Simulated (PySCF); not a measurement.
# PmH₄O₄−: ligand-field states

Aim: compute the ligand-field states of PmH₄O₄−.

Computed with PySCF 2.14.0 and routines of our own; the level stands in each step. Atoms count from 0.

### Step 1. The starting structure

9 atoms, charge -1, states of the metal's open shell are computed; geometry from: model geometry, bond lengths from ionic radii.

### Step 2. Ligand-field states: state-averaged CASSCF

What the job is given:

```
{"job": {"kind": "lf", "basis": {"metal": "x2c-TZVPall", "ligand": "x2c-SVPall"}, "nevpt": false}, "charge": -1, "metal": "Pm", "open_shell": "f4"}
Pm     0.000000     0.000000     0.000000
O      1.281717     1.281717     1.281718
H      1.027801     2.159172     1.593487
O     -1.281717    -1.281717     1.281718
H     -1.027801    -2.159172     1.593487
O     -1.281717     1.281717    -1.281718
H     -2.159172     1.027801    -1.593487
O      1.281717    -1.281717    -1.281718
H      2.159172    -1.027801    -1.593487
```

With the program's defaults for keys left out, this is: state-averaged CASSCF of the metal f shell, state-interaction spin-orbit coupling.

The run is started by

```console
$ OMP_NUM_THREADS=1 python lf_run.py task.json out
```

The driver reads the jobs from task.json and runs them one after another.

Output:

```text
basis functions 180, electrons 98, active (4e, 7o)
stage 1: DIIS on the effective Fock matrix, level shift 0.30
cycle   1  E = -10313.3217524908  dE = -1.031e+04  max|g| = 2.639e+00
cycle   2  E = -10316.8252430296  dE = -3.503e+00  max|g| = 2.159e+00
cycle   3  E = -10317.9459722064  dE = -1.121e+00  max|g| = 1.288e+00
cycle   4  E = -10318.4376978392  dE = -4.917e-01  max|g| = 9.137e-02
cycle   5  E = -10318.4559010753  dE = -1.820e-02  max|g| = 1.038e-01
cycle   6  E = -10318.4764561389  dE = -2.056e-02  max|g| = 6.250e-02
cycle   7  E = -10318.4742030494  dE =  2.253e-03  max|g| = 7.089e-02
cycle   8  E = -10318.4711678730  dE =  3.035e-03  max|g| = 8.202e-02
cycle   9  E = -10318.4654865043  dE =  5.681e-03  max|g| = 1.203e-01
cycle  10  E = -10318.4482174293  dE =  1.727e-02  max|g| = 1.662e-01
cycle  11  E = -10318.4044583597  dE =  4.376e-02  max|g| = 3.045e-01
cycle  12  E = -10318.2691534863  dE =  1.353e-01  max|g| = 5.631e-01
cycle  13  E = -10317.7418517665  dE =  5.273e-01  max|g| = 1.032e+00
cycle  14  E = -10316.5210272528  dE =  1.221e+00  max|g| = 2.297e+00
cycle  15  E = -10314.5936121345  dE =  1.927e+00  max|g| = 2.970e+00
stage 2: quasi-Newton rotations from the point of smallest gradient
cycle  17  E = -10318.4842716332  dE = -7.815e-03  max|g| = 2.330e-02
cycle  18  E = -10318.4849582458  dE = -6.866e-04  max|g| = 1.809e-02
cycle  19  E = -10318.4850898931  dE = -1.316e-04  max|g| = 1.359e-03
cycle  20  E = -10318.4850948858  dE = -4.993e-06  max|g| = 4.712e-04
cycle  21  E = -10318.4850954872  dE = -6.014e-07  max|g| = 2.722e-04
cycle  22  E = -10318.4850955634  dE = -7.620e-08  max|g| = 3.596e-05
cycle  23  E = -10318.4850955665  dE = -3.098e-09  max|g| = 9.130e-06
converged average energy = -10318.4850955665

 mult deg   label        CASSCF/cm-1   NEVPT2/cm-1
   5   1   5B                  0.0
   5   2   5E                 39.4
   5   1   5B                 61.3
   5   1   5A                 80.8
   5   2   5E                385.3
   5   1   5A                426.3
   5   1   5B                493.2
   5   1   5A                521.7
   5   2   5E                552.5
   5   1   5B                567.0
   5   2   5E              14870.6
   5   1   5B              14906.9
   5   1   5A              14962.8
   5   1   5A              15002.0
   5   2   5E              15056.5
   5   1   5B              15417.9
   3   1   3B              17760.9
   3   2   3E              17789.1
   3   1   3B              17791.2
   3   1   3A              17813.3
   3   2   3E              17820.2
   3   1   3B              17834.9
   3   1   3A              17842.7
   3   2   3E              17854.1
   3   1   3A              17880.6
   3   2   3E              17926.0
   3   1   3B              17939.0
   3   1   3A              22444.4
   3   2   3E              22469.6
   3   1   3B              22608.0
   3   2   3E              22734.2
   3   1   3B              22840.6
   3   1   3A              22850.6
   3   2   3E              22926.8
   3   1   3A              22979.6
   5   1   5B              22985.3
   5   2   5E              23074.4
   5   1   5A              23535.6
   5   1   5A              23580.2
   5   2   5E              23647.6
   5   1   5A              23647.7
   5   1   5B              23685.5
   3   1   3A              24238.3
   3   1   3A              24449.5
   3   2   3E              24461.1
   3   1   3B              24560.6
   3   1   3B              24590.9
   3   2   3E              24612.0
   3   1   3A              24640.2
   3   2   3E              24717.6
   3   1   3A              24721.2
   3   1   3B              24729.4
   3   1   3B              24781.3
   3   2   3E              24845.4
   3   1   3A              24869.6
   3   1   3B              24921.4
   3   2   3E              24956.5
   3   1   3A              25199.5
   3   1   3A              25213.3
   3   1   3A              25351.5

spin-orbit levels / cm-1
      0.00  x1  5E 0.38 5A 0.21 5B 0.19
    148.95  x2  5E 0.32 5A 0.19 5E 0.13
    212.70  x1  5B 0.25 5B 0.23 5B 0.13
    256.53  x1  5E 0.32 5A 0.12 5E 0.12
    315.13  x1  5E 0.33 5A 0.13 5A 0.12
    349.76  x2  5E 0.28 5E 0.17 5E 0.15
    389.57  x1  5E 0.27 5B 0.23 5B 0.18
   1670.67  x1  5A 0.34 5E 0.22 5A 0.18
   1687.20  x2  5E 0.29 5E 0.26 5B 0.13
   1739.11  x1  5E 0.19 5B 0.18 5E 0.18
   1790.44  x2  5E 0.20 5B 0.20 5B 0.15
   1811.65  x1  5A 0.26 5E 0.17 5E 0.16
   1813.51  x1  5A 0.31 5E 0.23 5A 0.22
   1819.13  x2  5E 0.30 5E 0.27 5B 0.11
   1819.14  x1  5A 0.32 5E 0.19 5B 0.14
   3336.94  x1  5A 0.46 5B 0.16 5E 0.15
   3363.66  x2  5E 0.47 5E 0.20 5E 0.08
   3394.97  x1  5B 0.24 5B 0.17 5B 0.14
   3435.82  x1  5B 0.33 5E 0.20 5A 0.17
   3464.52  x1  5B 0.33 5B 0.23 5E 0.18
   3468.10  x1  5E 0.27 5E 0.24 5E 0.17
   3479.85  x2  5E 0.26 5E 0.22 5E 0.15
   3492.10  x2  5E 0.18 5E 0.16 5A 0.15
   3497.34  x1  5E 0.26 5E 0.22 5B 0.20
   3498.20  x1  5B 0.25 5A 0.18 5A 0.17
   5146.88  x1  5E 0.39 5B 0.19 5B 0.14
   5150.00  x2  5E 0.27 5E 0.19 5A 0.16
   5153.27  x1  5A 0.38 5E 0.33 5E 0.09
   5227.26  x2  5B 0.22 5E 0.17 5B 0.13
   5232.47  x1  5E 0.24 5E 0.21 5A 0.20
```

Wall time 24 s (1 thread of Arm Neoverse V2, shared host); peak memory 0.5 GiB.

Warnings kept with the result: spin Hamiltonian not valid, low-lying orbital states.

Key values:

| quantity | value |
| --- | --- |
| spin-orbit constant ζ | 1055 cm⁻¹ |

Powder susceptibility:

| T (K) | χT (cm³ K/mol) | μ(eff) |
| --- | --- | --- |
| 2 | 0.013 | 0.32 |
| 5 | 0.032 | 0.51 |
| 10 | 0.065 | 0.72 |
| 20 | 0.130 | 1.02 |
| 30 | 0.195 | 1.25 |
| 50 | 0.321 | 1.60 |
| 75 | 0.463 | 1.93 |
| 100 | 0.577 | 2.15 |
| 150 | 0.728 | 2.41 |
| 200 | 0.814 | 2.55 |
| 250 | 0.870 | 2.64 |
| 300 | 0.912 | 2.70 |

The fields below are evaluated on a grid from the run's orbitals.

The spin density lies nearest to Pm0 99 %.

### Step 3. Ligand-field states: state-averaged CASSCF (avg hs)

The job, as its differences from that of step 2:

```diff
@@ -1,2 +1,2 @@
-{"job": {"kind": "lf", "basis": {"metal": "x2c-TZVPall", "ligand": "x2c-SVPall"}, "nevpt": false}, "charge": -1, "metal": "Pm", "open_shell": "f4"}
+{"job": {"kind": "lf", "basis": {"metal": "x2c-TZVPall", "ligand": "x2c-SVPall"}, "nevpt": false, "avg": "hs"}, "charge": -1, "metal": "Pm", "open_shell": "f4"}
 Pm     0.000000     0.000000     0.000000
```

Method: state-averaged CASSCF of the metal f shell, state-interaction spin-orbit coupling.

Output:

```text
basis functions 180, electrons 98, active (4e, 7o)
stage 1: DIIS on the effective Fock matrix, level shift 0.30
cycle   1  E = -10313.3733170087  dE = -1.031e+04  max|g| = 2.639e+00
cycle   2  E = -10316.9818882546  dE = -3.609e+00  max|g| = 2.152e+00
cycle   3  E = -10318.1371453176  dE = -1.155e+00  max|g| = 1.242e+00
cycle   4  E = -10318.5612743431  dE = -4.241e-01  max|g| = 9.581e-02
cycle   5  E = -10318.5326633220  dE =  2.861e-02  max|g| = 2.027e-01
cycle   6  E = -10318.4869775159  dE =  4.569e-02  max|g| = 2.627e-01
cycle   7  E = -10318.4039192688  dE =  8.306e-02  max|g| = 3.039e-01
cycle   8  E = -10318.1474964714  dE =  2.564e-01  max|g| = 6.807e-01
cycle   9  E = -10316.8872362193  dE =  1.260e+00  max|g| = 1.923e+00
cycle  10  E = -10314.2343655290  dE =  2.653e+00  max|g| = 2.925e+00
cycle  11  E = -10308.5741009780  dE =  5.660e+00  max|g| = 5.176e+00
cycle  12  E = -10301.0809890005  dE =  7.493e+00  max|g| = 6.786e+00
cycle  13  E = -10295.1273929947  dE =  5.954e+00  max|g| = 6.584e+00
cycle  14  E = -10291.1940438969  dE =  3.933e+00  max|g| = 5.118e+00
cycle  15  E = -10288.1864137295  dE =  3.008e+00  max|g| = 5.173e+00
stage 2: quasi-Newton rotations from the point of smallest gradient
cycle  17  E = -10318.6036321188  dE = -4.236e-02  max|g| = 9.267e-02
cycle  18  E = -10318.6097077303  dE = -6.076e-03  max|g| = 2.541e-02
cycle  19  E = -10318.6106093612  dE = -9.016e-04  max|g| = 3.146e-03
cycle  20  E = -10318.6106469365  dE = -3.758e-05  max|g| = 1.204e-03
cycle  21  E = -10318.6106522966  dE = -5.360e-06  max|g| = 4.591e-04
cycle  22  E = -10318.6106529068  dE = -6.102e-07  max|g| = 1.441e-04
cycle  23  E = -10318.6106529598  dE = -5.303e-08  max|g| = 2.784e-05
cycle  24  E = -10318.6106529635  dE = -3.654e-09  max|g| = 7.074e-06
converged average energy = -10318.6106529635

 mult deg   label        CASSCF/cm-1   NEVPT2/cm-1
   5   1   5B                  0.0
   5   2   5E                 41.2
   5   1   5B                 56.9
   5   1   5A                 75.9
   5   2   5E                367.2
   5   1   5A                413.1
   5   1   5B                467.8
   5   1   5A                507.0
   5   1   5B                535.1
   5   2   5E                537.0
   5   2   5E              15063.3
   5   1   5B              15107.2
   5   1   5A              15153.8
   5   1   5A              15196.3
   5   2   5E              15255.6
   5   1   5B              15602.9
   3   1   3B              18026.0
   3   2   3E              18049.1
   3   1   3B              18050.8
   3   1   3A              18066.7
   3   2   3E              18072.9
   3   1   3B              18084.9
   3   1   3A              18091.4
   3   2   3E              18104.0
   3   1   3A              18130.4
   3   2   3E              18166.8
   3   1   3B              18179.2
   3   1   3A              22774.6
   3   2   3E              22798.3
   3   1   3B              22926.9
   3   2   3E              23053.5
   3   1   3B              23162.3
   3   1   3A              23174.2
   3   2   3E              23246.3
   3   1   3A              23299.4
   5   1   5B              23304.1
   5   2   5E              23394.0
   5   1   5A              23842.7
   5   1   5A              23889.1
   5   2   5E              23957.0
   5   1   5A              23965.2
   5   1   5B              23983.2
   3   1   3A              24600.6
   3   1   3A              24797.2
   3   2   3E              24808.3
   3   1   3B              24900.7
   3   1   3B              24934.3
   3   2   3E              24957.7
   3   1   3A              24980.0
   3   2   3E              25070.1
   3   1   3A              25073.7
   3   1   3B              25081.2
   3   1   3B              25132.0
   3   2   3E              25196.2
   3   1   3A              25220.0
   3   1   3B              25275.0
   3   2   3E              25308.8
   3   1   3A              25548.8
   3   1   3A              25561.6
   3   1   3A              25701.1

spin-orbit levels / cm-1
      0.00  x1  5E 0.38 5A 0.21 5B 0.19
    141.96  x2  5E 0.32 5A 0.19 5E 0.13
    206.39  x1  5B 0.25 5B 0.22 5B 0.13
    241.59  x1  5E 0.31 5E 0.12 5A 0.12
    306.89  x1  5E 0.34 5A 0.13 5A 0.13
    343.83  x2  5E 0.29 5E 0.17 5A 0.15
    373.42  x1  5E 0.27 5B 0.23 5B 0.18
   1685.00  x1  5A 0.34 5E 0.23 5A 0.18
   1699.55  x2  5E 0.29 5E 0.26 5B 0.12
   1744.92  x1  5E 0.19 5E 0.19 5B 0.18
   1799.08  x2  5E 0.20 5B 0.19 5B 0.14
   1823.64  x1  5A 0.26 5E 0.18 5E 0.15
   1825.59  x1  5A 0.31 5E 0.22 5A 0.22
   1830.69  x1  5A 0.32 5E 0.20 5B 0.14
   1830.76  x2  5E 0.31 5E 0.27 5B 0.09
   3374.67  x1  5A 0.46 5E 0.15 5B 0.14
   3398.55  x2  5E 0.48 5E 0.20 5E 0.08
   3425.55  x1  5B 0.23 5B 0.16 5B 0.16
   3471.42  x1  5B 0.32 5E 0.20 5A 0.16
   3496.19  x1  5B 0.32 5B 0.23 5E 0.18
   3504.32  x1  5E 0.26 5E 0.25 5E 0.17
   3514.48  x2  5E 0.26 5E 0.21 5E 0.15
   3526.05  x2  5E 0.17 5A 0.17 5E 0.16
   3530.30  x1  5B 0.23 5A 0.18 5A 0.18
   3532.23  x1  5E 0.28 5E 0.22 5B 0.19
   5204.54  x1  5E 0.39 5B 0.18 5B 0.13
   5207.53  x2  5E 0.28 5E 0.19 5A 0.16
   5210.72  x1  5A 0.39 5E 0.33 5E 0.08
   5285.31  x2  5B 0.22 5E 0.15 5B 0.14
   5292.96  x1  5E 0.23 5E 0.21 5A 0.19
```

Run time: 20 s. Hardware: 1 thread of Arm Neoverse V2, shared host; peak memory 0.52 GiB.

Warnings kept with the result: spin Hamiltonian not valid, low-lying orbital states.

Key values:

| quantity | value |
| --- | --- |
| spin-orbit constant ζ | 1070 cm⁻¹ |

Powder susceptibility:

| T (K) | χT (cm³ K/mol) | μ(eff) |
| --- | --- | --- |
| 2 | 0.014 | 0.33 |
| 20 | 0.137 | 1.05 |
| 100 | 0.599 | 2.19 |
| 300 | 0.919 | 2.71 |

### Step 4. Ligand-field states: state-averaged CASSCF (soc bare)

The job, as its differences from that of step 3:

```diff
@@ -1,2 +1,2 @@
-{"job": {"kind": "lf", "basis": {"metal": "x2c-TZVPall", "ligand": "x2c-SVPall"}, "nevpt": false, "avg": "hs"}, "charge": -1, "metal": "Pm", "open_shell": "f4"}
+{"job": {"kind": "lf", "basis": {"metal": "x2c-TZVPall", "ligand": "x2c-SVPall"}, "nevpt": false, "soc": "bare"}, "charge": -1, "metal": "Pm", "open_shell": "f4"}
 Pm     0.000000     0.000000     0.000000
```

With the program's defaults for keys left out, this is: state-averaged CASSCF of the metal f shell, state-interaction spin-orbit coupling.

Output:

```text
basis functions 180, electrons 98, active (4e, 7o)
stage 1: DIIS on the effective Fock matrix, level shift 0.30
cycle   1  E = -10313.3217524908  dE = -1.031e+04  max|g| = 2.639e+00
cycle   2  E = -10316.8252430296  dE = -3.503e+00  max|g| = 2.159e+00
cycle   3  E = -10317.9459722064  dE = -1.121e+00  max|g| = 1.288e+00
cycle   4  E = -10318.4376978392  dE = -4.917e-01  max|g| = 9.137e-02
cycle   5  E = -10318.4559010753  dE = -1.820e-02  max|g| = 1.038e-01
cycle   6  E = -10318.4764561389  dE = -2.056e-02  max|g| = 6.250e-02
cycle   7  E = -10318.4742030494  dE =  2.253e-03  max|g| = 7.089e-02
cycle   8  E = -10318.4711678730  dE =  3.035e-03  max|g| = 8.202e-02
cycle   9  E = -10318.4654865043  dE =  5.681e-03  max|g| = 1.203e-01
cycle  10  E = -10318.4482174293  dE =  1.727e-02  max|g| = 1.662e-01
cycle  11  E = -10318.4044583597  dE =  4.376e-02  max|g| = 3.045e-01
cycle  12  E = -10318.2691534863  dE =  1.353e-01  max|g| = 5.631e-01
cycle  13  E = -10317.7418517665  dE =  5.273e-01  max|g| = 1.032e+00
cycle  14  E = -10316.5210272528  dE =  1.221e+00  max|g| = 2.297e+00
cycle  15  E = -10314.5936121345  dE =  1.927e+00  max|g| = 2.970e+00
stage 2: quasi-Newton rotations from the point of smallest gradient
cycle  17  E = -10318.4842716332  dE = -7.815e-03  max|g| = 2.330e-02
cycle  18  E = -10318.4849582458  dE = -6.866e-04  max|g| = 1.809e-02
cycle  19  E = -10318.4850898931  dE = -1.316e-04  max|g| = 1.359e-03
cycle  20  E = -10318.4850948858  dE = -4.993e-06  max|g| = 4.712e-04
cycle  21  E = -10318.4850954872  dE = -6.014e-07  max|g| = 2.722e-04
cycle  22  E = -10318.4850955634  dE = -7.620e-08  max|g| = 3.596e-05
cycle  23  E = -10318.4850955665  dE = -3.098e-09  max|g| = 9.130e-06
converged average energy = -10318.4850955665

 mult deg   label        CASSCF/cm-1   NEVPT2/cm-1
   5   1   5B                  0.0
   5   2   5E                 39.4
   5   1   5B                 61.3
   5   1   5A                 80.8
   5   2   5E                385.3
   5   1   5A                426.3
   5   1   5B                493.2
   5   1   5A                521.7
   5   2   5E                552.5
   5   1   5B                567.0
   5   2   5E              14870.6
   5   1   5B              14906.9
   5   1   5A              14962.8
   5   1   5A              15002.0
   5   2   5E              15056.5
   5   1   5B              15417.9
   3   1   3B              17760.9
   3   2   3E              17789.1
   3   1   3B              17791.2
   3   1   3A              17813.3
   3   2   3E              17820.2
   3   1   3B              17834.9
   3   1   3A              17842.7
   3   2   3E              17854.1
   3   1   3A              17880.6
   3   2   3E              17926.0
   3   1   3B              17939.0
   3   1   3A              22444.4
   3   2   3E              22469.6
   3   1   3B              22608.0
   3   2   3E              22734.2
   3   1   3B              22840.6
   3   1   3A              22850.6
   3   2   3E              22926.8
   3   1   3A              22979.6
   5   1   5B              22985.3
   5   2   5E              23074.4
   5   1   5A              23535.6
   5   1   5A              23580.2
   5   2   5E              23647.6
   5   1   5A              23647.7
   5   1   5B              23685.5
   3   1   3A              24238.3
   3   1   3A              24449.5
   3   2   3E              24461.1
   3   1   3B              24560.6
   3   1   3B              24590.9
   3   2   3E              24612.0
   3   1   3A              24640.2
   3   2   3E              24717.6
   3   1   3A              24721.2
   3   1   3B              24729.4
   3   1   3B              24781.3
   3   2   3E              24845.4
   3   1   3A              24869.6
   3   1   3B              24921.4
   3   2   3E              24956.5
   3   1   3A              25199.5
   3   1   3A              25213.3
   3   1   3A              25351.5

spin-orbit levels / cm-1
      0.00  x1  5E 0.36 5A 0.20 5B 0.18
    161.76  x2  5E 0.27 5A 0.17 5E 0.14
    236.75  x1  5B 0.20 5B 0.18 5B 0.15
    265.04  x1  5E 0.31 5A 0.13 5E 0.09
    331.95  x1  5E 0.32 5A 0.13 5A 0.13
    371.98  x2  5E 0.29 5E 0.15 5A 0.14
    397.85  x1  5E 0.27 5B 0.22 5B 0.17
   3711.72  x1  5A 0.31 5E 0.20 5A 0.18
   3723.06  x2  5E 0.31 5E 0.26 5A 0.13
   3748.20  x1  5E 0.18 5E 0.18 5B 0.17
   3811.90  x2  5E 0.18 5B 0.17 5B 0.14
   3855.11  x1  5A 0.25 5E 0.15 5E 0.15
   3857.72  x1  5A 0.31 5E 0.21 5A 0.20
   3861.77  x2  5E 0.32 5E 0.27 5B 0.09
   3863.24  x1  5A 0.30 5E 0.19 5B 0.14
   7276.12  x1  5A 0.44 5E 0.17 5B 0.12
   7293.24  x2  5E 0.45 5E 0.21 5E 0.09
   7309.99  x1  5B 0.22 5B 0.18 5B 0.15
   7365.74  x1  5B 0.33 5E 0.22 5B 0.21
   7378.86  x1  5B 0.31 5B 0.27 5E 0.17
   7405.19  x1  5E 0.27 5E 0.26 5E 0.15
   7409.06  x2  5E 0.25 5E 0.17 5E 0.13
   7417.69  x1  5A 0.22 5B 0.18 5A 0.16
   7419.62  x2  5A 0.21 5E 0.15 5E 0.13
   7427.38  x1  5E 0.28 5E 0.22 5B 0.18
  10734.46  x1  5E 0.40 5B 0.17 5B 0.13
  10738.20  x2  5E 0.26 5E 0.17 5A 0.15
  10742.86  x1  5A 0.37 5E 0.30 5E 0.10
  10802.13  x2  5B 0.20 5E 0.18 5B 0.14
  10807.99  x1  5E 0.20 5E 0.19 5A 0.19
```

Wall time 17 s (1 thread of Arm Neoverse V2, shared host); peak memory 0.53 GiB.

Warnings kept with the result: spin Hamiltonian not valid, low-lying orbital states.

Key values:

| quantity | value |
| --- | --- |
| spin-orbit constant ζ | 2177 cm⁻¹ |

Powder susceptibility:

| T (K) | χT (cm³ K/mol) | μ(eff) |
| --- | --- | --- |
| 2 | 0.013 | 0.33 |
| 20 | 0.134 | 1.04 |
| 100 | 0.598 | 2.19 |
| 300 | 0.897 | 2.68 |

(Part 1 of 2 ends here.)
